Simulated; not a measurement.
**AlC: a trial structure relaxed**

Where does this trial cell of AlC go when cell and atoms are let free?

Computed with an electronic-structure code (DFT PBE, scalar-relativistic, plane waves, PAW, unless a step's input says otherwise).

## 1. The system as given

The structure is trigonal, space group R-3m (No. 166). The conventional cell has a = 3.196 Å, b = 3.196 Å, c = 7.898 Å, α = 90.00°, β = 90.00°, γ = 120.00°. Around Al (site symmetry -3m) lie 6 C at 2.27 Å. C (site symmetry -3m) is surrounded by 6 Al at 2.27 Å.

As a file:

```
Al C
1.0
     1.59798    0.92260    2.63282
    -1.59798    0.92260    2.63282
     0.00000   -1.84519    2.63282
Al C
1 1
Direct
  0.50000 0.50000 0.50000
  0.00000 0.00000 0.00000
```

Recipe of the guess: close-packed anion layers stacked A|B, with sites between them filled layer by layer (R-3m, No. 166). Lengths come from tabulated atomic sizes and are only a guess.

## 2. Probe: one point on a coarse mesh

The input, input.yaml:

```yaml
crystal:
  lattice:
    - [1.59798155, 0.92259508, 2.63281782]
    - [-1.59798155, 0.92259508, 2.63281782]
    - [0.0, -1.84519015, 2.63281782]
  atoms:
    - { symbol: Al, position: [0.5, 0.5, 0.5] }
    - { symbol: C, position: [0.0, 0.0, 0.0] }
basis:
  ecutwfc: 420
kpoints:
  mp_grid: { grid: [6, 6, 6] }
hamiltonian:
  xc: pbe
scf:
  occupations: { method: gaussian, width: 0.1 }
  lower_state_search: "off"
output:
  forces: true
  stress: true
  eigenvalues: true
```

Launch:

```bash
$ dft run input.yaml --threads 1 --pin off --max-ram 2048MiB --backend cpu --events-out ev --progress --plain --runs-dir out
```

Standard output:

```text
[... 32 lines left out ...]
SCF 1 converged in 6 iterations: F = -787.144511 eV  dr2 = 2.27e-11
SCF converged after 6 iterations
Free energy (F): -787.144511 eV
Harris-Foulkes:  -787.144511 eV  (|F-HF|=3.41e-13)
Internal energy: -787.133704 eV  (E = F + TS)
E sigma→0 (E₀):  -787.139108 eV
Entropy (-TS):   -0.010807 eV (-5.403 meV/atom)
Fermi energy:    7.236085 eV
--- Per-component energies (eV) ---
  E_band       = 17.993175
  E_kinetic    = 106.059763
  E_local      = -79.148158  (includes V_loc(G=0)·N_el)
  E_nonlocal   = 35.673294
  E_hartree    = 25.429771
  E_xc         = -86.361182
  E_vxc        = -86.726587  (∫ρ·V_xc dr)
  E_paw        = -565.200881  (= ΣΔE_a)
  E_vpaw       = -8.724647  (= ΣTr[D̂ρ^β])
  E_aug_tail   = 0.000002  (compensation charges beyond the density's cutoff)
  E_ewald      = -223.586313
  E_smearing   = -0.010807  (= −TS)
  E_closure    = 0.000000  (closes the sum)
  Σ components = -787.144511   (vs F -787.144511, Δ=0.00e0)
--- Forces (eV/Å), atoms counted from 1 ---
  atom   1  Al    -0.00000000     0.00000000     0.00000000
  atom   2  C      0.00000000     0.00000000     0.00000000
  max |Σ_I F_I| component: 1.05e-30 eV/Å
--- Stress (GPa, compression-positive) ---
      -24.077249       0.000000      -0.000000
        0.000000     -24.077249       0.000000
        0.000000       0.000000     -22.149915
  P = ⅓ Tr σ = -23.4348 GPa (-234.348 kbar)
--- Band table (eV; the first three rows and the last of 32) ---
  k-point 0: bands = ["-5.7464", "8.5339", "8.6328", "8.6328", "12.8362", "17.5344", "17.7429", "17.7429"]
  k-point 1: bands = ["-5.2475", "6.4365", "8.3160", "8.3935", "13.7476", "16.7698", "17.5879", "17.6716"]
  k-point 2: bands = ["-3.8474", "2.9674", "7.9408", "7.9984", "13.4449", "15.9219", "15.9983", "17.5715"]
  k-point 31: bands = ["-2.5816", "0.7883", "7.8723", "7.8723", "13.3040", "15.4297", "15.4297", "17.7245"]
```

Wall time 0.58 s (1 thread of Arm Neoverse V2, shared host); peak memory 0.25 GiB.

From the probe: pressure -23.4 GPa, largest force 0.00 eV/Å, gap on this mesh none (metal). A guess like this is first relaxed loosely on the coarse mesh.

## 3. Spin check on a coarse mesh

Edit input.yaml of step 2 so:

```diff
@@ -7,3 +7,3 @@
     - { symbol: Al, position: [0.5, 0.5, 0.5] }
-    - { symbol: C, position: [0.0, 0.0, 0.0] }
+    - { symbol: C, position: [0.0, 0.0, 0.0], spin: 1.0 }
 basis:
@@ -21 +21,4 @@
   eigenvalues: true
+  populations: true
+magnetization:
+  spin_polarized: true
```

Launch:

```bash
$ dft run input.yaml --threads 1 --pin off --max-ram 2048MiB --backend cpu --events-out ev --progress --plain --runs-dir out
```

Standard output (excerpt; [...] marks lines left out):

```text
[...]
SCF converged after 21 iterations
Magnetization: 0.1150 μB (3.5575 up, 3.4425 down)
Absolute magnetization: 0.1155 μB (∫|ρ↑−ρ↓|, with the PAW one-centre terms)
Spin contamination: 0.0001 ħ² per cell (⟨S²⟩ above its minimum at these occupations)
Per-site moments (μB) at R_I (Å): [(0.0045988977807164405, 0.9349892034437439), (0.08019981209608526, 0.9349892034437439)]
Free energy (F): -787.144743 eV
[...]
E sigma→0 (E₀):  -787.140416 eV
Entropy (-TS):   -0.008656 eV (-4.328 meV/atom)
Fermi energy:    7.247444 eV
[...]
--- Forces (eV/Å), atoms counted from 1 ---
  atom   1  Al     0.00000000    -0.00000000     0.00000000
  atom   2  C      0.00000000     0.00000000     0.00000000
[...]
--- Stress (GPa, compression-positive) ---
      -23.888210       0.000000       0.000000
        0.000000     -23.888210       0.000000
        0.000000       0.000000     -22.536307
  P = ⅓ Tr σ = -23.4376 GPa (-234.376 kbar)
--- Band table (eV; the first three rows and the last of 64) ---
  k-point 0 ↑: bands = ["-5.7891", "8.4896", "8.5578", "8.5578", "12.7940", "17.5223", "17.7233", "17.7233"]
[...]
--- Löwdin populations: 2 sites ---
  site symbol       q [e]    m [muB]
     0     Al      2.1646     0.0045
     1      C      4.7846     0.1095
  spilling = 0.007260 (of n_electrons = 7.000000)
```

Run time: 2.1 s. Hardware: 1 thread of Arm Neoverse V2, shared host; peak memory 0.25 GiB.

Site by site:

| atom | moment in the atom's sphere (μB) | Löwdin electrons |
| --- | --- | --- |
| Al1 | 0.00 | 2.16 |
| C2 | 0.08 | 4.78 |

The same cell is solved with trial moments on C. The largest site moment that stays is 0.08 μB and the cell's total 0.12 μB. The workflow keeps spin only above 0.25 μB on a site, so the next run goes without spin.

## 4. A loose first relaxation

Edit input.yaml of step 3 so:

```diff
@@ -7,3 +7,3 @@
     - { symbol: Al, position: [0.5, 0.5, 0.5] }
-    - { symbol: C, position: [0.0, 0.0, 0.0], spin: 1.0 }
+    - { symbol: C, position: [0.0, 0.0, 0.0] }
 basis:
@@ -21,4 +21,6 @@
   eigenvalues: true
-  populations: true
-magnetization:
-  spin_polarized: true
+relax:
+  adjacent_minimum: "off"
+  f_tol: 0.04
+  max_steps: 70
+  cell: { stress_tol: 0.4 }
```

Launch:

```bash
$ dft run input.yaml --threads 1 --pin off --max-ram 2048MiB --backend cpu --events-out ev --progress --plain --runs-dir out
```

Standard output:

```text
Warning: RAYON_NUM_THREADS=1 ignored (pool sized by the plan → 1); use --threads N
Engine: dft, aarch64-unknown-linux-gnu
Pseudopotentials: kind: paw
Pseudopotential: Al, paw, valence charge 3, recommended cutoff 420 eV (normal), Al.paw
Pseudopotential: C, paw, valence charge 4, recommended cutoff 420 eV (normal), C.paw
Functional definition: PBE
  parameter kappa = 0.804
  parameter beta = 0.06672455060314922
  exchange = pbe_x(kappa = kappa, mu = beta*pi^2/3)
  correlation = pbe_c(beta = beta)
Crystal: 2 atoms, lattice volume = 23.289 Å³
Basis set: ecut = 420 eV, 459 PW (Γ), exchange–correlation on 48×48×48 points (8 copies of the dense FFT grid, shifted against one another)
Bands: 8, of which v1, the nominal top of the filled ones, is band 4 counted from 1 (3 counted from 0)
Symmetry: 12 space group operations
Space group: R-3m (ITA 166), of the structure as read, at distance tolerance 2.9e-5 Å
k-points: 32 of 216
Non-local potential: Al, projectors of the file, l = 0: 2, l = 1: 2, l = 2: 1
Non-local potential: C, projectors of the file, l = 0: 2, l = 1: 2, l = 2: 1
PAW form: soft (Blöchl's): semilocal exchange-correlation on the pseudo side does not see the compensation charge
PAW one-centre angular grid: Al, 110 points (default); XC on 64 Gauss nodes
PAW one-centre angular grid: C, 110 points (default); XC on 64 Gauss nodes
Initial density: superposition of atomic densities (neutral atoms: chi_scale 0, normalization atom), corrected by the library's trained network
Initial wavefunctions: pseudopotential atomic-orbital guess
Functional: x = pbe(κ = 0.804, μ = 0.2195149727645171), c = pbe(β = 0.06672455060314922)
SCF iter   1: F=—  HF=-787.144599 eV  |F-HF|=—  |Δ(HF+E_count)|=         —  Δρ=1.94e-3  dr2=6.56e-4  ethr=1.77e-3  ⟨swp⟩=4.7  Hψ=1732  notcnv=0
preconditioner: auto → none  [metal: Δε(μ)=0.011 eV  Ē_g=12.433 eV  σ=0.100 eV  W_gap=0.06  n_scr=0 (ndim 8)  ℏωp=20.4 eV  f_vac=0.000  D(μ)=2.14/eV (n_scr^D=26)]
SCF iter   2: F=—  HF=-787.144473 eV  |F-HF|=—  |Δ(HF+E_count)|=   1.25e-4  Δρ=7.65e-4  dr2=5.44e-5  ethr=9.37e-6  ⟨swp⟩=1.6  Hψ=548  notcnv=0
SCF iter   3: F=—  HF=-787.144498 eV  |F-HF|=—  |Δ(HF+E_count)|=   2.45e-5  Δρ=3.36e-4  dr2=9.43e-6  ethr=7.77e-7  ⟨swp⟩=1.9  Hψ=307  notcnv=0
SCF iter   4: F=—  HF=-787.144511 eV  |F-HF|=—  |Δ(HF+E_count)|=   1.30e-5  Δρ=3.65e-5  dr2=1.55e-7  ethr=1.35e-7  ⟨swp⟩=2.2  Hψ=350  notcnv=0
iter 5 did not close the SCF: its close was put off for the readings that it lacked (scf_convergence_deferred on its scf_iter line)
SCF iter   5: F=-787.144511 eV  HF=-787.144511 eV  |F-HF|=7.11e-10  |Δ(HF+E_count)|=   1.48e-7  Δρ=3.56e-6  dr2=2.14e-9  ethr=2.21e-9  ⟨swp⟩=2.3  Hψ=344  notcnv=0
SCF iter   6: F=-787.144511 eV  HF=-787.144511 eV  |F-HF|=5.68e-13  |Δ(HF+E_count)|=  6.38e-11  Δρ=4.03e-7  dr2=2.28e-11  ethr=3.06e-11  ⟨swp⟩=1.9  Hψ=860  notcnv=0
SCF 1 converged in 6 iterations: F = -787.144511 eV  dr2 = 2.28e-11
relax step   1: F+E_penalty+E_count = -787.14451090 eV  Δ(F+E_penalty+E_count) = +0.000e0 eV  max|allowed force component| = 1.315e-31 eV/Å  Δτ_max = 0.0000 Å  P = -23.435 GPa  Ω = 23.289 Å³  (6 SCF iters, dr2 threshold 1.00e-7 eV, accepted)
Crystal: 2 atoms, lattice volume = 20.414 Å³
Basis set: ecut = 420 eV, 399 PW (Γ), exchange–correlation on 48×48×48 points (8 copies of the dense FFT grid, shifted against one another)
Initial density: handed on by an earlier stage of this run
Initial wavefunctions: those handed on with the density
iter 1 solved again at ethr=9.61e-4 eV; its pass at ethr=3.10e-3 eV (dr2=6.73e-2 eV) is discarded
SCF iter   1: F=—  HF=-787.473830 eV  |F-HF|=—  |Δ(HF+E_count)|=         —  Δρ=1.67e-2  dr2=6.78e-2  ethr=9.61e-4  ⟨swp⟩=1.0  Hψ=2256  notcnv=0
preconditioner: auto → none  [metal: Δε(μ)=0.049 eV  Ē_g=13.724 eV  σ=0.100 eV  W_gap=0.27  n_scr=0 (ndim 8)  ℏωp=21.7 eV  f_vac=0.000  D(μ)=1.10/eV (n_scr^D=14)]
SCF iter   2: F=—  HF=-787.450739 eV  |F-HF|=—  |Δ(HF+E_count)|=   2.31e-2  Δρ=3.39e-3  dr2=1.42e-3  ethr=9.61e-4  ⟨swp⟩=2.5  Hψ=490  notcnv=0
SCF iter   3: F=—  HF=-787.449892 eV  |F-HF|=—  |Δ(HF+E_count)|=   8.48e-4  Δρ=1.28e-3  dr2=1.88e-4  ethr=2.03e-5  ⟨swp⟩=2.3  Hψ=348  notcnv=0
SCF iter   4: F=—  HF=-787.449730 eV  |F-HF|=—  |Δ(HF+E_count)|=   1.62e-4  Δρ=1.93e-4  dr2=3.67e-6  ethr=2.69e-6  ⟨swp⟩=2.0  Hψ=358  notcnv=0
SCF iter   5: F=-787.449733 eV  HF=-787.449733 eV  |F-HF|=1.78e-8  |Δ(HF+E_count)|=   2.89e-6  Δρ=1.68e-5  dr2=2.67e-8  ethr=2.86e-9  ⟨swp⟩=5.8  Hψ=1343  notcnv=0
SCF 2 converged in 5 iterations: F = -787.449733 eV  dr2 = 2.67e-8
relax step   2: F+E_penalty+E_count = -787.44973253 eV  Δ(F+E_penalty+E_count) = -3.052e-1 eV  max|allowed force component| = 5.259e-31 eV/Å  Δτ_max = 0.0000 Å  P = -7.805 GPa  Ω = 20.414 Å³  energy of the carried Pulay correction = +3.986e-3 eV  (5 SCF iters, dr2 threshold 2.00e-7 eV, accepted)
Crystal: 2 atoms, lattice volume = 19.215 Å³
Basis set: ecut = 420 eV, 357 PW (Γ), exchange–correlation on 48×48×48 points (8 copies of the dense FFT grid, shifted against one another)
iter 1 solved again at ethr=2.35e-4 eV; its pass at ethr=3.10e-3 eV (dr2=1.64e-2 eV) is discarded
SCF iter   1: F=—  HF=-787.477194 eV  |F-HF|=—  |Δ(HF+E_count)|=         —  Δρ=8.61e-3  dr2=1.67e-2  ethr=2.35e-4  ⟨swp⟩=1.0  Hψ=2123  notcnv=0
preconditioner: auto → none  [metal: Δε(μ)=0.083 eV  Ē_g=14.309 eV  σ=0.100 eV  W_gap=0.44  n_scr=0 (ndim 8)  ℏωp=22.4 eV  f_vac=0.000  D(μ)=0.75/eV (n_scr^D=8)]
SCF iter   2: F=—  HF=-787.471263 eV  |F-HF|=—  |Δ(HF+E_count)|=   5.93e-3  Δρ=1.53e-3  dr2=2.37e-4  ethr=2.35e-4  ⟨swp⟩=2.5  Hψ=473  notcnv=0
SCF iter   3: F=—  HF=-787.471065 eV  |F-HF|=—  |Δ(HF+E_count)|=   1.99e-4  Δρ=6.18e-4  dr2=4.19e-5  ethr=3.39e-6  ⟨swp⟩=2.2  Hψ=352  notcnv=0
SCF iter   4: F=—  HF=-787.471031 eV  |F-HF|=—  |Δ(HF+E_count)|=   3.33e-5  Δρ=1.51e-4  dr2=2.28e-6  ethr=5.99e-7  ⟨swp⟩=2.0  Hψ=356  notcnv=0
SCF iter   5: F=-787.471029 eV  HF=-787.471029 eV  |F-HF|=2.21e-8  |Δ(HF+E_count)|=   2.05e-6  Δρ=1.82e-5  dr2=3.25e-8  ethr=2.86e-9  ⟨swp⟩=5.5  Hψ=1279  notcnv=0
SCF 3 converged in 5 iterations: F = -787.471029 eV  dr2 = 3.25e-8
relax step   3: F+E_penalty+E_count = -787.47102942 eV  Δ(F+E_penalty+E_count) = -2.130e-2 eV  max|allowed force component| = 1.315e-31 eV/Å  Δτ_max = 0.0000 Å  P = +2.856 GPa  Ω = 19.215 Å³  energy of the carried Pulay correction = +5.801e-3 eV  (5 SCF iters, dr2 threshold 2.00e-7 eV, accepted)
Crystal: 2 atoms, lattice volume = 19.513 Å³
iter 1 solved again at ethr=1.68e-5 eV; its pass at ethr=3.10e-3 eV (dr2=1.17e-3 eV) is discarded
SCF iter   1: F=—  HF=-787.474549 eV  |F-HF|=—  |Δ(HF+E_count)|=         —  Δρ=2.29e-3  dr2=1.16e-3  ethr=1.68e-5  ⟨swp⟩=1.8  Hψ=2079  notcnv=0
preconditioner: auto → none  [metal: Δε(μ)=0.063 eV  Ē_g=14.127 eV  σ=0.100 eV  W_gap=0.35  n_scr=0 (ndim 8)  ℏωp=22.2 eV  f_vac=0.000  D(μ)=0.99/eV (n_scr^D=14)]
SCF iter   2: F=—  HF=-787.474159 eV  |F-HF|=—  |Δ(HF+E_count)|=   3.90e-4  Δρ=4.93e-4  dr2=2.43e-5  ethr=1.66e-5  ⟨swp⟩=2.4  Hψ=349  notcnv=0
SCF iter   3: F=—  HF=-787.474156 eV  |F-HF|=—  |Δ(HF+E_count)|=   3.27e-6  Δρ=2.21e-4  dr2=4.91e-6  ethr=3.47e-7  ⟨swp⟩=1.9  Hψ=331  notcnv=0
SCF iter   4: F=—  HF=-787.474154 eV  |F-HF|=—  |Δ(HF+E_count)|=   2.03e-6  Δρ=6.41e-5  dr2=4.02e-7  ethr=7.01e-8  ⟨swp⟩=1.7  Hψ=297  notcnv=0
SCF iter   5: F=-787.474153 eV  HF=-787.474153 eV  |F-HF|=3.70e-9  |Δ(HF+E_count)|=   1.58e-7  Δρ=9.00e-6  dr2=8.02e-9  ethr=2.86e-9  ⟨swp⟩=4.7  Hψ=1180  notcnv=0
SCF 4 converged in 5 iterations: F = -787.474153 eV  dr2 = 8.02e-9
relax step   4: F+E_penalty+E_count = -787.47415341 eV  Δ(F+E_penalty+E_count) = -3.124e-3 eV  max|allowed force component| = 6.574e-32 eV/Å  Δτ_max = 0.0000 Å  P = -0.017 GPa  Ω = 19.513 Å³  energy of the carried Pulay correction = +5.350e-3 eV  (5 SCF iters, dr2 threshold 2.00e-7 eV, accepted)
Crystal: 2 atoms, lattice volume = 19.517 Å³
Basis set: ecut = 420 eV, 369 PW (Γ), exchange–correlation on 48×48×48 points (8 copies of the dense FFT grid, shifted against one another)
iter 1 solved again at ethr=5.07e-8 eV; its pass at ethr=3.10e-3 eV (dr2=3.55e-6 eV) is discarded
SCF iter   1: F=—  HF=-787.474280 eV  |F-HF|=—  |Δ(HF+E_count)|=         —  Δρ=1.66e-4  dr2=3.51e-6  ethr=5.07e-8  ⟨swp⟩=2.2  Hψ=2040  notcnv=0
preconditioner: auto → none  [metal: Δε(μ)=0.068 eV  Ē_g=14.129 eV  σ=0.100 eV  W_gap=0.37  n_scr=0 (ndim 8)  ℏωp=22.2 eV  f_vac=0.000  D(μ)=0.91/eV (n_scr^D=8)]
SCF iter   2: F=—  HF=-787.474288 eV  |F-HF|=—  |Δ(HF+E_count)|=   7.55e-6  Δρ=8.09e-5  dr2=6.50e-7  ethr=5.01e-8  ⟨swp⟩=1.6  Hψ=307  notcnv=0
SCF iter   3: F=-787.474288 eV  HF=-787.474288 eV  |F-HF|=2.48e-8  |Δ(HF+E_count)|=   2.20e-7  Δρ=2.37e-5  dr2=7.90e-8  ethr=2.86e-9  ⟨swp⟩=4.9  Hψ=1163  notcnv=0
SCF 5 converged in 3 iterations: F = -787.474288 eV  dr2 = 7.90e-8
relax step   5: F+E_penalty+E_count = -787.47428774 eV  Δ(F+E_penalty+E_count) = -1.343e-4 eV  max|allowed force component| = 7.889e-31 eV/Å  Δτ_max = 0.0000 Å  P = -0.090 GPa  Ω = 19.517 Å³  energy of the carried Pulay correction = +5.340e-3 eV  (3 SCF iters, dr2 threshold 2.00e-7 eV, accepted)
Initial wavefunctions: pseudopotential atomic-orbital guess (no wavefunctions were taken with the density)
iter 1 solved again at ethr=5.63e-8 eV; its pass at ethr=3.10e-3 eV (dr2=3.94e-6 eV) is discarded
SCF iter   1: F=—  HF=-787.471746 eV  |F-HF|=—  |Δ(HF+E_count)|=         —  Δρ=3.99e-4  dr2=4.84e-6  ethr=5.63e-8  ⟨swp⟩=2.8  Hψ=2432  notcnv=0
preconditioner: auto → none  [metal: Δε(μ)=0.068 eV  Ē_g=14.130 eV  σ=0.100 eV  W_gap=0.37  n_scr=0 (ndim 8)  ℏωp=22.2 eV  f_vac=0.000  D(μ)=0.91/eV (n_scr^D=8)]
SCF iter   2: F=—  HF=-787.471763 eV  |F-HF|=—  |Δ(HF+E_count)|=   1.70e-5  Δρ=1.95e-4  dr2=9.19e-7  ethr=5.63e-8  ⟨swp⟩=2.4  Hψ=364  notcnv=0
SCF iter   3: F=—  HF=-787.471767 eV  |F-HF|=—  |Δ(HF+E_count)|=   4.43e-6  Δρ=5.45e-5  dr2=9.91e-8  ethr=1.31e-8  ⟨swp⟩=2.0  Hψ=360  notcnv=0
SCF iter   4: F=-787.471767 eV  HF=-787.471767 eV  |F-HF|=9.37e-10  |Δ(HF+E_count)|=   2.65e-7  Δρ=3.63e-6  dr2=6.30e-10  ethr=1.83e-11  ⟨swp⟩=3.4  Hψ=1099  notcnv=0
SCF 6 converged in 4 iterations: F = -787.471767 eV  dr2 = 6.30e-10
relax step   6: F+E_penalty+E_count = -787.47176737 eV  Δ(F+E_penalty+E_count) = +2.520e-3 eV  max|allowed force component| = 2.630e-31 eV/Å  Δτ_max = 0.0000 Å  P = -0.285 GPa  Ω = 19.517 Å³  stress off target by 3.67e-1 GPa  SCF on the basis re-selected at this cell (its energy is not comparable with the rows above)  (4 SCF iters)
basis re-selected at this cell: Δ(F+E_penalty+E_count) = +2.520e-3 eV, ΔP = -0.196 GPa vs the last step (what re-selecting the basis moved, of the pressure what is left beyond the Pulay correction that the steps carried, after the strain that the cell walked since its last selection, with what the two solves' SCF thresholds leave and, on support functions, any second-order correction that the steps lacked; it is no measure of the basis error at this ecutwfc). This SCF's stress stands 3.67e-1 GPa from its target on what of the cell is left free (relax.cell.stress_tol is 4.00e-1 GPa) and its largest allowed force component is 2.63e-31 eV/Å (relax.f_tol is 4.00e-2 eV/Å): within both
SCF converged after 4 iterations
Free energy (F): -787.471767 eV
Harris-Foulkes:  -787.471767 eV  (|F-HF|=9.37e-10)
Internal energy: -787.467237 eV  (E = F + TS)
E sigma→0 (E₀):  -787.469502 eV
Entropy (-TS):   -0.004530 eV (-2.265 meV/atom)
Fermi energy:    9.258382 eV
--- Per-component energies (eV) ---
  E_band       = 28.792643
  E_kinetic    = 113.353112
  E_local      = -69.260185  (includes V_loc(G=0)·N_el)
  E_nonlocal   = 36.652412
  E_hartree    = 23.767653
  E_xc         = -88.876543
  E_vxc        = -90.011788  (∫ρ·V_xc dr)
  E_paw        = -565.935240  (= ΣΔE_a)
  E_vpaw       = -9.476240  (= ΣTr[D̂ρ^β])
  E_aug_tail   = 0.000005  (compensation charges beyond the density's cutoff)
  E_ewald      = -237.168450
  E_smearing   = -0.004530  (= −TS)
  E_closure    = 0.000000  (closes the sum)
  Σ components = -787.471767   (vs F -787.471767, Δ=0.00e0)
--- Forces (eV/Å), atoms counted from 1 ---
  atom   1  Al     0.00000000     0.00000000    -0.00000000
  atom   2  C      0.00000000     0.00000000    -0.00000000
  max |Σ_I F_I| component: 1.58e-30 eV/Å
--- Stress (GPa, compression-positive) ---
       -0.244511       0.000000       0.000000
        0.000000      -0.244511      -0.000000
       -0.000000      -0.000000      -0.366646
  P = ⅓ Tr σ = -0.2852 GPa (-2.852 kbar)
--- Band table (eV; the first three rows and the last of 32) ---
  k-point 0: bands = ["-5.0519", "10.5312", "11.0109", "11.0109", "17.3204", "19.7954", "20.5391", "20.5391"]
  k-point 1: bands = ["-4.4700", "8.6404", "10.2760", "10.6537", "17.5480", "19.9929", "20.4376", "20.7893"]
  k-point 2: bands = ["-2.8145", "4.6632", "9.7761", "10.0734", "16.5366", "18.9733", "19.2520", "22.0015"]
  k-point 31: bands = ["-1.4022", "1.8049", "10.0024", "10.0024", "16.8425", "18.9714", "18.9714", "22.4267"]
--- Relaxed structure (5 steps of the walk, 5 accepted, 1 SCFs on fresh bases) ---
  F+E_penalty+E_count = -787.47176737 eV   max|allowed force component| = 2.630e-31 eV/Å   (the final SCF, on the basis selected at the relaxed cell)
  cell:  # Å, volume = 19.5170 Å³
    - [1.4944298870262034, 0.8628094991565803, 2.522734222413459]
    - [-1.4944298870262034, 0.8628094991565803, 2.522734222413459]
    - [-5.927468836784882e-34, -1.7256189935222213, 2.522734224052026]
  atoms:
    - { symbol: Al, position: [0.4999999999999999, 0.4999999999999999, 0.49999999999999983] }
    - { symbol: C, position: [-3.0590979439512445e-34, -3.0590979439512445e-34, -1.667422092563973e-34] }
```

Wall time 3.4 s (1 thread of Arm Neoverse V2, shared host); peak memory 0.26 GiB.

The steps of the relaxation:

```
step  E - E(step 1) (eV/cell)  largest force component (eV/Å)  pressure (GPa)  volume (Å³)
   1                   0.0000                          0.0000          -23.43        23.29
   2                  -0.3052                          0.0000           -7.80        20.41
   3                  -0.3265                          0.0000            2.86        19.21
   4                  -0.3296                          0.0000           -0.02        19.51
   5                  -0.3298                          0.0000           -0.09        19.52
   6                  -0.3273                          0.0000           -0.29        19.52
```

Step 1 is the start. Step 6 repeats the geometry before it on a plane-wave basis chosen anew for that cell, so its energy need not be comparable with the rows above.

Lengths and angles in the start's conventional setting:

|  | before | after | change |
| --- | --- | --- | --- |
| a (Å) | 3.196 | 2.989 | -6.5 % |
| b (Å) | 3.196 | 2.989 | -6.5 % |
| c (Å) | 7.898 | 7.568 | -4.2 % |
| volume (Å³/atom) | 11.64 | 9.76 | -16.2 % |
| shortest distance (Å) | 2.267 | 2.137 | -5.7 % |
| space group (0.01 Å) | R-3m | R-3m | same |

The run keeps the 12 symmetry operations of the start, so it could not have lowered the symmetry.

[end of part 1 of 2]
